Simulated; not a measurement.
# Monolayer Ti2CCl2 (M2XT2-hcp type, a generated structure): what a tunnelling microscope would see, part 2 of 2

The task: relax monolayer Ti2CCl2 (M2XT2-hcp type, a generated structure) and compute the vacuum tail of its states by energy, as an STM tip samples it.

DFT PBE+D3(BJ), scalar-relativistic, plane waves, PAW. The steps go on from the part before.

**4. Relaxing the atoms**

File input.yaml:

```yaml
crystal:
  lattice:
    - [3.1386545483, 0.0, 0.0]
    - [-1.5693272741, 2.7181545725, 0.0]
    - [0.0, 0.0, 23.738542479]
  atoms:
    - { symbol: Ti, position: [0.3333333333, 0.6666666667, 0.5482788326] }
    - { symbol: Ti, position: [0.6666666667, 0.3333333333, 0.4517211636] }
    - { symbol: C, position: [0.0, 0.0, 0.4999999969] }
    - { symbol: Cl, position: [0.0, 0.0, 0.6208697308] }
    - { symbol: Cl, position: [0.0, 0.0, 0.3791302692] }
basis:
  ecutwfc: 420.0
  fft_grid_basis: typed
kpoints:
  mp_grid: { grid: [9, 9, 1] }
hamiltonian:
  xc: pbe
  dispersion: d3bj
  pseudopotentials: { kind: paw }
scf:
  occupations: { method: gaussian, width: 0.05 }
output:
  forces: true
  eigenvalues: true
efield:
  axis: 3
  dipole_correction: true
  ramp_width: 0.04
relax:
  adjacent_minimum: "off"
  f_tol: 0.04
  max_steps: 40
```

Command:

```
> dft run input.yaml --threads 1 --pin off --max-ram 2211MiB --backend cpu --events-out ev --progress --plain --runs-dir out
```

The program printed:

```text
Warning: RAYON_NUM_THREADS=1 ignored (pool sized by the plan → 1); use --threads N
Engine: dft, aarch64-unknown-linux-gnu
Pseudopotentials: kind: paw
Pseudopotential: Ti, paw, valence charge 12, recommended cutoff 420 eV (normal), Ti.paw
Pseudopotential: C, paw, valence charge 4, recommended cutoff 420 eV (normal), C.paw
Pseudopotential: Cl, paw, valence charge 7, recommended cutoff 420 eV (normal), Cl.paw
Functional definition: PBE
  parameter kappa = 0.804
  parameter beta = 0.06672455060314922
  exchange = pbe_x(kappa = kappa, mu = beta*pi^2/3)
  correlation = pbe_c(beta = beta)
Crystal: 5 atoms, lattice volume = 202.522 Å³
Basis set: ecut = 420 eV, 3931 PW (Γ), exchange–correlation on 48×48×320 points (8 copies of the dense FFT grid, shifted against one another)
Bands: 26, of which v1, the nominal top of the filled ones, is band 21 counted from 1 (20 counted from 0)
Symmetry: 6 space group operations
k-points: 12 of 81 (time reversal used)
Non-local potential: Ti, projectors of the file, l = 0: 3, l = 1: 2, l = 2: 3, l = 3: 1
Non-local potential: C, projectors of the file, l = 0: 2, l = 1: 2, l = 2: 1
Non-local potential: Cl, projectors of the file, l = 0: 2, l = 1: 2, l = 2: 2
PAW form: soft (Blöchl's): semilocal exchange-correlation on the pseudo side does not see the compensation charge
PAW one-centre angular grid: Ti, 590 points (default); XC on 64 Gauss nodes
PAW one-centre angular grid: C, 110 points (default); XC on 64 Gauss nodes
PAW one-centre angular grid: Cl, 110 points (default); XC on 64 Gauss nodes
Initial density: superposition of atomic densities (neutral atoms: chi_scale 0, normalization atom), corrected by the library's trained network
Initial wavefunctions: pseudopotential atomic-orbital guess
Functional: x = pbe(κ = 0.804, μ = 0.2195149727645171), c = pbe(β = 0.06672455060314922)
SCF iter   1: F=—  HF=-7417.340017 eV  |F-HF|=—  |Δ(HF+E_count)|=         —  Δρ=5.59e-3  dr2=3.59e-1  ethr=1.77e-3  p=-0.000 e·Å  D=-1.60e-8 V/Å  ΔV_dip=0.00 eV  dr2_dipole=2.51e-7  V_vac-E_F(+/−)=5.48/5.48 eV  ⟨swp⟩=7.5  Hψ=1586  notcnv=0
efield: sawtooth ramp at fractional position 0.9800 (placed from the atoms, in the widest stretch of the axis that holds none; the zero of the levels goes with the place), width 0.0400; the density the first Hamiltonian is built on has a dipole p = -0.000 e·Å; the dipole correction subtracts the counter field D = -1.60e-8 V/Å, which shifts the + side's vacuum level by +0.00 eV against the − side's; the planar-averaged density in the ramp window peaks in size at 3.2e-6 e/Å³
preconditioner: auto → LDOS  [insulator: Δε(μ)=0.162 eV  Ē_g=7.945 eV  σ=0.050 eV  W_gap=0.66  n_scr=14 (ndim 8)  ℏωp=13.3 eV  f_vac=0.622  D(μ)=1.79/eV (n_scr^D=8)  ε∞_Penn≈3.8  β→1.0]
SCF iter   2: F=—  HF=-7417.327739 eV  |F-HF|=—  |Δ(HF+E_count)|=   1.23e-2  Δρ=5.17e-3  dr2=2.29e-1  ethr=8.55e-4  p=-0.000 e·Å  D=-1.15e-4 V/Å  ΔV_dip=0.00 eV  dr2_dipole=1.16e-6  V_vac-E_F(+/−)=3.89/3.89 eV  ⟨swp⟩=2.6  Hψ=585  notcnv=0  defer=9
SCF iter   3: F=—  HF=-7417.288050 eV  |F-HF|=—  |Δ(HF+E_count)|=   3.97e-2  Δρ=1.01e-3  dr2=1.43e-3  ethr=5.45e-4  p=-0.000 e·Å  D=-1.51e-5 V/Å  ΔV_dip=0.00 eV  dr2_dipole=4.51e-8  V_vac-E_F(+/−)=4.45/4.45 eV  ⟨swp⟩=2.0  Hψ=470  notcnv=0  defer=9
SCF iter   4: F=—  HF=-7417.287818 eV  |F-HF|=—  |Δ(HF+E_count)|=   2.32e-4  Δρ=3.21e-4  dr2=2.22e-4  ethr=3.40e-6  p=-0.000 e·Å  D=-3.11e-6 V/Å  ΔV_dip=0.00 eV  dr2_dipole=1.02e-10  V_vac-E_F(+/−)=4.42/4.42 eV  ⟨swp⟩=3.1  Hψ=682  notcnv=0  defer=9
SCF iter   5: F=—  HF=-7417.287802 eV  |F-HF|=—  |Δ(HF+E_count)|=   1.57e-5  Δρ=1.02e-4  dr2=1.81e-5  ethr=5.30e-7  p=-0.000 e·Å  D=-5.86e-7 V/Å  ΔV_dip=0.00 eV  dr2_dipole=6.80e-11  V_vac-E_F(+/−)=4.42/4.42 eV  ⟨swp⟩=2.6  Hψ=542  notcnv=0  defer=9
SCF iter   6: F=-7417.287805 eV  HF=-7417.287805 eV  |F-HF|=2.76e-7  |Δ(HF+E_count)|=   2.46e-6  Δρ=2.25e-5  dr2=9.99e-7  ethr=4.31e-8  p=0.000 e·Å  D=3.22e-8 V/Å  ΔV_dip=-0.00 eV  dr2_dipole=1.28e-11  V_vac-E_F(+/−)=4.41/4.41 eV  ⟨swp⟩=10.2  Hψ=1434  notcnv=0
SCF 1 converged in 6 iterations: F = -7417.287805 eV  dr2 = 9.99e-7
relax step   1: F+E_penalty+E_count = -7417.28780480 eV  Δ(F+E_penalty+E_count) = +0.000e0 eV  max|allowed force component| = 2.254e-2 eV/Å  Δτ_max = 0.0000 Å  (6 SCF iters, dr2 threshold 4.00e-5 eV, accepted)
Initial density: handed on by an earlier stage of this run
Initial wavefunctions: those handed on with the density
iter 1 solved again at ethr=2.37e-9 eV; its pass at ethr=3.10e-3 eV (dr2=9.95e-7 eV) is discarded
SCF iter   1: F=—  HF=-7417.287805 eV  |F-HF|=—  |Δ(HF+E_count)|=         —  Δρ=2.25e-5  dr2=9.98e-7  ethr=2.37e-9  p=0.000 e·Å  D=3.22e-8 V/Å  ΔV_dip=-0.00 eV  dr2_dipole=1.43e-11  V_vac-E_F(+/−)=4.41/4.41 eV  ⟨swp⟩=1.0  Hψ=912  notcnv=0
efield: sawtooth ramp at fractional position 0.9800 (handed on by an earlier solve), width 0.0400; the density the first Hamiltonian is built on has a dipole p = 0.000 e·Å; the dipole correction subtracts the counter field D = 3.22e-8 V/Å, which shifts the + side's vacuum level by -0.00 eV against the − side's; the planar-averaged density in the ramp window peaks in size at 1.4e-6 e/Å³
preconditioner: auto → LDOS  [insulator: Δε(μ)=0.153 eV  Ē_g=8.163 eV  σ=0.050 eV  W_gap=0.63  n_scr=14 (ndim 8)  ℏωp=13.3 eV  f_vac=0.623  D(μ)=1.72/eV (n_scr^D=8)  ε∞_Penn≈3.7  β→1.0]
SCF iter   2: F=—  HF=-7417.287805 eV  |F-HF|=—  |Δ(HF+E_count)|=   2.15e-7  Δρ=1.45e-5  dr2=5.69e-7  ethr=2.37e-9  p=0.000 e·Å  D=4.19e-8 V/Å  ΔV_dip=-0.00 eV  dr2_dipole=6.08e-12  V_vac-E_F(+/−)=4.41/4.41 eV  ⟨swp⟩=3.0  Hψ=641  notcnv=0
SCF iter   3: F=-7417.287805 eV  HF=-7417.287805 eV  |F-HF|=3.20e-9  |Δ(HF+E_count)|=   4.38e-8  Δρ=4.96e-6  dr2=7.37e-8  ethr=2.38e-10  p=-0.000 e·Å  D=-6.84e-8 V/Å  ΔV_dip=0.00 eV  dr2_dipole=6.29e-15  V_vac-E_F(+/−)=4.41/4.41 eV  ⟨swp⟩=4.6  Hψ=1510  notcnv=0
SCF 2 converged in 3 iterations: F = -7417.287805 eV  dr2 = 7.37e-8
relax step   2: F+E_penalty+E_count = -7417.28780515 eV  Δ(F+E_penalty+E_count) = -3.494e-7 eV  max|allowed force component| = 2.263e-2 eV/Å  Δτ_max = 0.0000 Å  (3 SCF iters, accepted)
SCF converged after 3 iterations
Free energy (F): -7417.287805 eV
Harris-Foulkes:  -7417.287805 eV  (|F-HF|=3.20e-9)
Internal energy: -7417.285661 eV  (E = F + TS)
E sigma→0 (E₀):  -7417.286733 eV
Entropy (-TS):   -0.002144 eV (-0.429 meV/atom)
Fermi energy:    1.326473 eV
Dipole field:    D = -0.000000 V/Å  (p = -0.000000 e·Å, saw-weighted, corrected)
Work function:   Φ+ = 4.4128 eV   Φ− = 4.4128 eV
Levels:          The Fermi level and band energies are counted from a zero that moves with the ramp; work functions are not
--- Per-component energies (eV) ---
  E_band       = -753.726015
  E_kinetic    = 961.670635
  E_local      = -40420.173132  (includes V_loc(G=0)·N_el)
  E_nonlocal   = 97.337689
  E_hartree    = 19750.094964
  E_xc         = -461.107937
  E_vxc        = -552.870100  (∫ρ·V_xc dr)
  E_paw        = -3511.510369  (= ΣΔE_a)
  E_vpaw       = -339.903257  (= ΣTr[D̂ρ^β])
  E_aug_tail   = 0.000430  (compensation charges beyond the density's cutoff)
  E_efield     = 0.000000  (sawtooth field / dipole correction)
  E_vefield    = -0.000000  (∫n·V_field dr)
  E_ewald      = 16167.998262
  E_disp       = -1.596203  (pairwise vdW)
  E_smearing   = -0.002144  (= −TS)
  E_closure    = 0.000000  (closes the sum)
  Σ components = -7417.287805   (vs F -7417.287805, Δ=0.00e0)
--- Forces (eV/Å), atoms counted from 1 ---
  atom   1  Ti    -0.00000000     0.00000000     0.02263073
  atom   2  Ti     0.00000000    -0.00000000    -0.02262996
  atom   3  C     -0.00000000     0.00000000     0.00000107
  atom   4  Cl    -0.00000000     0.00000000    -0.01343404
  atom   5  Cl    -0.00000000    -0.00000000     0.01343275
  max |Σ_I F_I| component: 5.54e-7 eV/Å
--- Band table (eV; the first three rows and the last of 12) ---
  k-point 0: bands = ["-56.1768", "-56.1148", "-32.7101", "-32.3822", "-32.2687", "-32.2687", "-32.2206", "-32.2206", "-16.2786", "-16.2296", "-10.3080", "-5.7398", "-4.2001", "-2.1072", "-2.1072", "-2.0194", "-1.8945", "-1.8945", "-1.3464", "-1.3464", "1.2358", "1.8360", "1.8360", "2.1173", "2.1173", "3.3312"]
  k-point 1: bands = ["-56.1710", "-56.1123", "-32.6979", "-32.3970", "-32.2926", "-32.2814", "-32.2512", "-32.2237", "-16.1634", "-16.1220", "-10.1775", "-5.5701", "-4.1838", "-2.6551", "-2.4563", "-2.0732", "-1.9809", "-1.9597", "-1.6831", "-1.5334", "1.2778", "1.4785", "1.9364", "2.1460", "2.2613", "3.2911"]
  k-point 2: bands = ["-56.1558", "-56.1064", "-32.6680", "-32.4571", "-32.3413", "-32.3149", "-32.3109", "-32.2340", "-15.8553", "-15.8315", "-9.8393", "-5.1554", "-4.1686", "-3.8620", "-3.6547", "-2.4296", "-2.2630", "-2.1997", "-1.6921", "-1.6467", "0.5163", "1.7066", "2.2489", "2.2547", "2.5608", "3.4980"]
  k-point 11: bands = ["-56.1057", "-56.1057", "-32.5656", "-32.5656", "-32.5383", "-32.3959", "-32.3466", "-32.3466", "-14.9975", "-14.9959", "-8.9593", "-5.0100", "-5.0100", "-4.8205", "-4.8205", "-4.1998", "-3.7435", "-2.8192", "-2.8192", "-0.9793", "1.3150", "1.3150", "2.9725", "2.9725", "3.0701", "4.1617"]
--- Relaxed structure (2 steps of the walk, 2 accepted, 0 SCFs on fresh bases) ---
  F+E_penalty+E_count = -7417.28780515 eV   max|allowed force component| = 2.263e-2 eV/Å
  atoms:
    - { symbol: Ti, position: [0.33333333333333337, 0.6666666666666666, 0.5482788325999999] }
    - { symbol: Ti, position: [0.6666666666666669, 0.33333333333333326, 0.4517211635999999] }
    - { symbol: C, position: [0.0, 0.0, 0.49999999689999997] }
    - { symbol: Cl, position: [0.0, 0.0, 0.6208697307999999] }
    - { symbol: Cl, position: [0.0, 0.0, 0.3791302691999999] }
```

Wall time 19 s (1 thread of Arm Neoverse N1, shared host); peak memory 0.4 GiB.

Step by step:

| step | E - E(step 1) (eV/cell) | largest force component (eV/Å) |
| --- | --- | --- |
| 1 | 0.0000 | 0.0225 |
| 2 | 0.0000 | 0.0226 |

Step 1 is the start.

This gives work function 4.41 eV.

**5. Densities by energy window**

The windows are in eV from the zero of bias; a denser mesh resolves them.

input.yaml, as its differences from that of step 4:

```diff
@@ -15,3 +15,3 @@
 kpoints:
-  mp_grid: { grid: [9, 9, 1] }
+  mp_grid: { grid: [27, 27, 1] }
 hamiltonian:
@@ -25,2 +25,16 @@
   eigenvalues: true
+  band_densities:
+    - { e_range: [-2.0, -1.0] }
+    - { e_range: [-1.0, -0.5] }
+    - { e_range: [-0.5, -0.25] }
+    - { e_range: [-0.25, 0.0] }
+    - { e_range: [0.0, 0.25] }
+    - { e_range: [0.25, 0.5] }
+    - { e_range: [0.5, 1.0] }
+    - { e_range: [1.0, 1.5] }
+  band_residual_tolerance: 1.0e-05
+  write_potential: true
+  elf: true
+  write_density: true
+  volumetric_format: npy
 efield:
@@ -29,5 +43,7 @@
   ramp_width: 0.04
-relax:
-  adjacent_minimum: "off"
-  f_tol: 0.04
-  max_steps: 40
+checkpoint:
+  read: start.run
+  write: ck
+  compress: false
+  write_wavefunctions: false
+  write_every: 100000
```

Command:

```
> dft run input.yaml --threads 1 --pin off --max-ram 2211MiB --backend cpu --events-out ev --progress --plain --runs-dir out
```

The program printed, shortened:

```text
Warning: RAYON_NUM_THREADS=1 ignored (pool sized by the plan → 1); use --threads N
[...]
[... 5 set-up lines as earlier in the session ...]
[...]
Crystal: 5 atoms, lattice volume = 202.522 Å³
Basis set: ecut = 420 eV, 3931 PW (Γ), exchange–correlation on 48×48×320 points (8 copies of the dense FFT grid, shifted against one another)
Bands: 26, of which v1, the nominal top of the filled ones, is band 21 counted from 1 (20 counted from 0)
[... 1 set-up line as earlier in the session ...]
k-points: 75 of 729 (time reversal used)
[...]
SCF iter   1: F=—  HF=-7417.294526 eV  |F-HF|=—  |Δ(HF+E_count)|=         —  Δρ=9.27e-5  dr2=1.31e-5  ethr=1.65e-6  p=-0.000 e·Å  D=-6.84e-8 V/Å  ΔV_dip=0.00 eV  dr2_dipole=5.32e-13  V_vac-E_F(+/−)=4.39/4.39 eV  ⟨swp⟩=3.6  Hψ=14999  notcnv=0
[...]
WARN: The output density's exchange-correlation potential varies sharply where the density is thin. Do not read a vacuum level from v_tot or v_xc, or from such a field of the output density. On a cell that repeats whose density bears no net charge and no dipole along the vacuum's axis use [...]
--- Forces (eV/Å), atoms counted from 1 ---
  atom   1  Ti     0.00000000     0.00000000     0.01839400
  atom   2  Ti     0.00000000    -0.00000000    -0.01839346
  atom   3  C     -0.00000000     0.00000000     0.00000081
  atom   4  Cl    -0.00000000     0.00000000    -0.01655266
  atom   5  Cl     0.00000000    -0.00000000     0.01655154
[...]
--- Band table (eV; the first three rows and the last of 75) ---
[... band rows left out ...]
[...]
--- Band densities, each state counted as filled ---
  window                                       electrons  max residual (eV)  cut levels
  e_range: [-2, -1]                             1.135802             3.5e-9           0
  e_range: [-1, -0.5]                           0.559671             3.4e-9           0
  e_range: [-0.5, -0.25]                        0.148148             3.0e-9           0
  e_range: [-0.25, 0]                           0.161866             3.5e-9           0
  e_range: [0, 0.25]                            0.345679             3.2e-6           0
  e_range: [0.25, 0.5]                          0.729767             2.9e-6           0
  e_range: [0.5, 1]                             2.161866             2.1e-6           0
  e_range: [1, 1.5]                             1.711934             1.5e-6           0
```

Wall time 2.4 min (1 thread of Arm Neoverse N1, shared host); peak memory 0.61 GiB.

This gives work function 4.39 eV.

band_densities.tsv:

```
# window	n_electrons	max_residual_ev	n_cut_levels
# fermi_ev = 1.350802
# range_zeros_ev = 1.350802
# range_zeros_ev: from where a range's energies are measured, in spin up and in spin down where the run solves two channels
e_range_-2_-1	1.135802	3.470e-9	0
e_range_-1_-0.5	0.559671	3.422e-9	0
e_range_-0.5_-0.25	0.148148	3.037e-9	0
e_range_-0.25_0	0.161866	3.501e-9	0
e_range_0_0.25	0.345679	3.193e-6	0
e_range_0.25_0.5	0.729767	2.944e-6	0
e_range_0.5_1	2.161866	2.079e-6	0
e_range_1_1.5	1.711934	1.487e-6	0
```

**6. Simulated images**

The STM signal is simulated in the Tersoff–Hamann approximation, with heights counted from the topmost nucleus.

Images at several biases, each described by its contrast.

```csv
bias,height (Å),bright/dark,brightest over
−2.00 V,3.0,1.4,top Cl atoms
−1.00 V,3.0,1.2,top Cl atoms
−0.50 V,3.0,1.2,top Cl atoms
−0.25 V,3.0,1.3,top Cl atoms
+0.25 V,3.0,1.3,top Cl atoms
+0.50 V,3.0,1.3,top Cl atoms
+1.00 V,3.0,1.1,top Cl atoms
+1.50 V,3.0,1.2,top Cl atoms
```

The slab has states at the Fermi level, though not all of them need reach the top face. Its work function (top face) is 4.39 eV.

Constant-current image at a set point of 6.3 × 10⁻⁶ e/Å³, bias −0.25 V (filled states), over one surface cell. Columns run along a, rows up along b; exposed atoms at Cl (0.00, 0.00), Ti (0.33, 0.67).

Ten even steps from '0' (0.00 pm) to '9' (11.86 pm):
```
9986532112356899
9875421112457899
7654210012456788
6542100012456777
4321000012345665
3210000012344444
2110000112333333
2111111122222222
2222222222222222
3344433322111223
4555544322112234
6676654322122345
7887764322223467
9998764322234678
9998754322345789
9997643222346799
```

The brightest spots lie over the top Cl atoms; the darkest points are over the Ti atoms about 1.7 Å below the slab's top atoms. The corrugation is 12 pm at a mean tip height of 3.0 Å.

Constant-current image at a set point of 3.4 × 10⁻⁵ e/Å³, bias +0.25 V (empty states), over one surface cell. Columns run along a, rows up along b; exposed atoms at Cl (0.00, 0.00), Ti (0.33, 0.67).

Ten even steps from '0' (0.00 pm) to '9' (24.97 pm):
```
9987643223467899
9876432123467899
8764311113467888
7643100013467777
5431000013456666
4321000123455555
3211001123344443
2221112223333333
3333333333333333
4444444333333333
5666655433333345
7777765433333456
8888765433334567
9998765433345678
9998765333356789
9998754323457899
```

The brightest spots lie over the top Cl atoms; the darkest points are over the Ti atoms about 1.7 Å below the slab's top atoms. The corrugation is 25 pm at a mean tip height of 2.5 Å.

**7. Decay, spin and depth**

Decay of the current with height.

Near 4 Å the plane average falls as exp(−2.13 z/Å), a factor of 8.4 per ångström, which gives an apparent barrier of 4.3 eV (0.952 eV Å² times the slope squared). The vacuum level lies 4.39 eV above zero bias. The two are close, as expected where zone-centre states near the Fermi level carry the current.

Shares of each window's states by atomic plane (%), top plane first:

```tsv
window (eV)	states	1 Cl	2 Ti	3 C	4 Ti	5 Cl
-2 to -1	1.14	5	38	14	38	5
-1 to -0.5	0.56	5	39	12	39	5
-0.5 to -0.25	0.15	5	40	10	40	5
-0.25 to +0	0.16	6	37	13	37	6
+0 to +0.25	0.35	7	37	12	37	7
+0.25 to +0.5	0.73	7	38	9	38	7
+0.5 to +1	2.16	7	38	11	38	7
+1 to +1.5	1.71	6	39	9	39	6
```

**8. What came out**

What follows sums up all 2 parts.

| quantity | value |
| --- | --- |
| work function, top face | 4.39 eV |
| gap of the slab on its mesh | none (metal) |
| corrugation at −0.25 V, tip 3.0 Å up | 12 pm |
| corrugation at +0.25 V, tip 2.5 Å up | 25 pm |

In words: At −0.25 V the brightest spots lie over the top Cl atoms; the darkest points are over the Ti atoms about 1.7 Å below the slab's top atoms. At +0.25 V the brightest spots lie over the top Cl atoms; the darkest points are over the Ti atoms about 1.7 Å below the slab's top atoms. The model has an s-wave tip and no tip-sample forces.
